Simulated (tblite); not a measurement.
**C2H6BN (SMILES [BH3-][N+]#CC): IPEA1-xTB**

What is the vertical ionisation energy of C2H6BN at IPEA1-xTB? The job is set up through an ASE script.

The results are computed with tblite 0.8.0.

18 further runs of the same task are left out: 18 set aside as unsound or not needed.

## (1) Starting point

C2H6BN has 10 atoms, charge 0, and is taken as a singlet. As SMILES, `[BH3-][N+]#CC`. Geometry: relaxed at GFN2-xTB.

Bond lengths: B1–N2 1.465 Å, N2–C3 1.150 Å, C3–C4 1.433 Å, B1–H5 1.193 Å, B1–H6 1.193 Å, B1–H7 1.193 Å, C4–H8 1.090 Å, C4–H9 1.090 Å, C4–H10 1.090 Å. Some angles: B1–N2–C3 179.7°, N2–C3–C4 179.8°, N2–B1–H5 105.7°, N2–B1–H6 105.8°, N2–B1–H7 105.7°, C3–C4–H8 109.8°, C3–C4–H9 109.9°, C3–C4–H10 109.8°, H5–B1–H6 113.0°, H5–B1–H7 113.0°.

## (2) Energy and forces at IPEA1-xTB

File xtb_job.py:

```python
import json
import numpy as np
from ase import Atoms
from ase.units import Bohr
from tblite.ase import TBLite
from ase.units import Debye

atoms = Atoms(["B", "N", "C", "C", "H", "H", "H", "H", "H", "H"], positions=Bohr * np.array([
    [-1.956037, 2.422553, -2.276572],
    [-0.554370, 0.686651, -0.638935],
    [0.550477, -0.680377, 0.639200],
    [1.922551, -2.381679, 2.238929],
    [-3.029609, 1.118170, -3.769342],
    [-3.360273, 3.547224, -0.918369],
    [-0.402644, 3.751012, -3.227029],
    [3.765506, -2.784285, 1.410888],
    [2.188945, -1.534836, 4.098268],
    [0.875453, -4.144434, 2.442981],
]))
start = atoms.get_positions()

atoms.calc = TBLite(method="IPEA1-xTB", accuracy=0.1, spin_polarization=1.0)
print(f"Energy: {atoms.get_potential_energy():.6f} eV")
print(f"Dipole: {np.linalg.norm(atoms.get_dipole_moment()) / Debye:.4f} D")
for a, q in zip(atoms, atoms.get_charges()):
    print(f"{a.symbol}{a.index + 1} {q:+.4f}")
print("Forces (eV/angstrom):")
for a, F in zip(atoms, atoms.get_forces()):
    print(f"{a.symbol:<2} {F[0]:11.6f} {F[1]:11.6f} {F[2]:11.6f}")
json.dump(dict(energy=atoms.get_potential_energy(), forces=atoms.get_forces().tolist(), dipole=atoms.get_dipole_moment().tolist(), charges=atoms.get_charges().tolist(),
               symbols=atoms.get_chemical_symbols(), start=start.tolist(), final=atoms.positions.tolist()), open("results.json", "w"))
```

The run is started by

```console
$ python xtb_job.py
```

The program printed:

```text
------------------------------------------------------------
  cycle        total energy    energy error   density error
------------------------------------------------------------
      1     -13.39055274202  -1.3700017E+01   3.9565979E-01
      2     -13.28069348417   1.0985926E-01   3.2350640E-01
      3     -13.43382175547  -1.5312827E-01   2.0894812E-01
      4     -13.64633787912  -2.1251612E-01   1.1531772E-02
      5     -13.64729735185  -9.5947273E-04   2.7156770E-03
      6     -13.64730418499  -6.8331405E-06   2.2167765E-03
      7     -13.64733830238  -3.4117398E-05   2.9236873E-04
      8     -13.64733816576   1.3662741E-07   2.0798244E-04
      9     -13.64733840878  -2.4302432E-07   5.5697953E-05
     10     -13.64733843855  -2.9764468E-08   8.6162213E-07
------------------------------------------------------------

 total:                                   0.011 sec
Energy: -371.362994 eV
Dipole: 8.3133 D
B1 -0.2207
N2 -0.0393
C3 +0.1577
C4 -0.0266
H5 -0.0443
H6 -0.0443
H7 -0.0443
H8 +0.0872
H9 +0.0873
H10 +0.0873
Forces (eV/angstrom):
B    -0.512968    0.639434   -0.602776
N     1.281630   -1.586615    1.481066
C    -0.142693    0.175760   -0.136552
C    -0.127353    0.152153   -0.156233
H    -0.234413    0.049683   -0.291042
H    -0.263857    0.262366   -0.030021
H     0.010858    0.289482   -0.246770
H     0.020168    0.003572   -0.021050
H    -0.010560    0.023950    0.007345
H    -0.020812   -0.009784   -0.003967
```

Run time: 0.29 s. Hardware: 1 thread of Intel Xeon at 2.70GHz, shared host.

## (3) The doublet cation at the same level

File xtb_job.py:

```python
import json
import numpy as np
from ase import Atoms
from tblite.ase import TBLite
from ase.units import kJ, mol as mol_
from ase.units import Debye

molecule = Atoms(
    symbols=["B", "N", "C", "C", "H", "H", "H", "H", "H", "H"],
    positions=[
        [-1.035090, 1.281960, -1.204710],
        [-0.293360, 0.363360, -0.338110],
        [0.291300, -0.360040, 0.338250],
        [1.017370, -1.260330, 1.184790],
        [-1.603200, 0.591710, -1.994650],
        [-1.778180, 1.877110, -0.485980],
        [-0.213070, 1.984950, -1.707670],
        [1.992620, -1.473380, 0.746610],
        [1.158340, -0.812200, 2.168710],
        [0.463270, -2.193140, 1.292770],
    ],
)
start = molecule.get_positions()

molecule.calc = TBLite(
    method="IPEA1-xTB",
    charge=1,
    multiplicity=2,
    accuracy=0.1,
    spin_polarization=1.0,
    verbosity=0,
)
print(f"E: {molecule.get_potential_energy() / (kJ / mol_):.6f} kJ/mol")
print(f"Dipole: {np.linalg.norm(molecule.get_dipole_moment()) / Debye:.4f} D")
for a, q in zip(molecule, molecule.get_charges()):
    print(f"{a.symbol}{a.index + 1} {q:+.4f}")
print("Forces (eV/angstrom):")
for a, F in zip(molecule, molecule.get_forces()):
    print(f"{a.symbol:<2} {F[0]:11.6f} {F[1]:11.6f} {F[2]:11.6f}")
json.dump(dict(energy=molecule.get_potential_energy(), forces=molecule.get_forces().tolist(), dipole=molecule.get_dipole_moment().tolist(), charges=molecule.get_charges().tolist(),
               symbols=molecule.get_chemical_symbols(), start=start.tolist(), final=molecule.positions.tolist()), open("results.json", "w"))
```

The run is started by

```console
$ python xtb_job.py
```

The program printed:

```text
E: -34349.511691 kJ/mol
Dipole: 2.6061 D
B1 -0.0643
N2 +0.0082
C3 +0.2232
C4 -0.0043
H5 +0.1288
H6 +0.1293
H7 +0.1305
H8 +0.1496
H9 +0.1495
H10 +0.1496
Forces (eV/angstrom):
B     0.459601   -0.605172    0.559981
N    -0.080967    0.102713   -0.106480
C     1.207430   -1.497971    1.432143
C    -0.650444    0.803129   -0.761762
H    -0.436185    0.074640   -0.561443
H    -0.494122    0.514672   -0.042524
H     0.034514    0.555945   -0.464277
H     0.084733    0.016345   -0.095595
H    -0.024108    0.100632    0.068118
H    -0.100451   -0.064934   -0.028161
```

Run time: 0.39 s. Hardware: 1 thread of Intel Xeon at 2.70GHz, shared host.

## (4) Outcome

Level: IPEA1-xTB.

| quantity | value |
| --- | --- |
| singlet C2H6BN: total energy | -13.64734 Eh |
| singlet C2H6BN: dipole moment | 8.31 D |
| singlet C2H6BN: largest force on an atom | 2.521 eV/Å |
| doublet cation: total energy | -13.08304 Eh |
| doublet cation: largest force on an atom | 2.399 eV/Å |
| vertical ionisation energy (to the doublet cation) | 15.355 eV |

The vertical ionisation energy comes to 15.36 eV (1482 kJ/mol). The largest force (singlet C2H6BN) is 2.52 eV/Å: the shape isn't a stationary point for this species at this level. xTB total energies overstate such differences by several eV unless an empirical shift is taken off; none is applied here. Mulliken charges (singlet C2H6BN) run from -0.22 on B1 to +0.16 on C3.
